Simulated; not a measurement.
Runs of the program on GaF. It takes space group Pm-3m (No. 221, cubic). Conventional cell: a = 3.166 Å, b = 3.166 Å, c = 3.166 Å, α = 90.00°, β = 90.00°, γ = 90.00°. Ga (site symmetry m-3m) has 8 F at 2.74 Å as nearest neighbours. Around F (site symmetry m-3m) lie 8 Ga at 2.74 Å. The cell was built by a generator and needn't be a form met in nature.

| task | level | cell | k mesh | cutoff (eV) | share of exact exchange | gap on the mesh (eV) | pressure (GPa) | relaxed volume (Å³/atom) |
| --- | --- | --- | --- | --- | --- | --- | --- | --- |
| single point | r2SCAN0 form with a typed share of exact exchange | as given | 5 × 5 × 5 | 500 | 0.15 | 3.24 | -1.9 | - |
| relaxation of cell and atoms | PBE+D3(BJ) | relaxed | 8 × 8 × 8 | 420 | - | 1.47 | 0.0 | 18.69 |
| single point | r2SCAN0 form with a typed share of exact exchange | as given | 5 × 5 × 5 | 500 | 0 | (c) | -2.1 | - |
| single point | r2SCAN0 | as given | 5 × 5 × 5 | 500 | 0.25 | 3.72 | -1.7 | - |
| single point | r2SCAN0 form with a typed share of exact exchange | as given | 5 × 5 × 5 | 500 | 0.5 | 4.96 | -1.1 | - |
| relaxation of cell and atoms | PBE+D3(BJ)-ATM | relaxed | 8 × 8 × 8 | 420 | - | 1.46 | 0.0 | (a) |
| relaxation of cell and atoms | PBE | relaxed | 8 × 8 × 8 | 420 | - | 0.34 | 0.0 | 15.87 |
| relaxation of cell and atoms | PBE+D4 | relaxed | 8 × 8 × 8 | 420 | - | none | 0.0 | (b) |
| single point | r2SCAN0 form with a typed share of exact exchange | as given | 5 × 5 × 5 | 500 | 0.35 | (d) | -1.5 | - |
| single point | r2SCAN0 form with a typed share of exact exchange | as given | 5 × 5 × 5 | 500 | 0.1 | 3.00 | -2.0 | - |

Alike in all rows: potentials or basis built-in PAW; no spin polarisation; smearing fermi-dirac 0.05 eV.

Estimate the missing entries.

(a) 18.66; (b) 15.22; (c) 2.53; (d) 4.21.

Caveats: odd divisions of the mesh miss points on the zone boundary, where band edges often lie, so the gap on the mesh can be too wide (some runs); the PAW data sets come from PBE, with cores solved anew for the run's functional, which leaves a small shift of forces and pressure (some runs); the thresholds are loose for stress (some runs); the plane-wave basis is chosen anew once the cell has moved, so the energies of steps on either side of that aren't comparable (some runs); the volume moved by over 15 % (some runs); pairwise dispersion overbinds metals, which lowers pressure and volume (some runs).

A k mesh can miss the band edges, and the runs leave out spin-orbit coupling on Ga.

A gap of «none» marks a metal or a gap under the smearing width.

Time and hardware: 10 timed runs behind this (inputs of 2 atoms) took 0.73 to 12 s of wall time each (median 8.3 s), on 2 threads of Arm Neoverse V2. For example: PBE cell relaxation, 1.2 s; PBE+D4 cell relaxation, 5.2 s; PBE+D3(BJ) cell relaxation, 5.9 s; r2SCAN0 single point, 11 s. Launch command: `dft run input.yaml --threads 2 --pin off --max-ram 5632MiB --backend cpu --events-out ev --progress --plain --runs-dir out`. The times give a sense of scale, and aren't a controlled comparison. The hosts were shared with other jobs. The program was a development build.
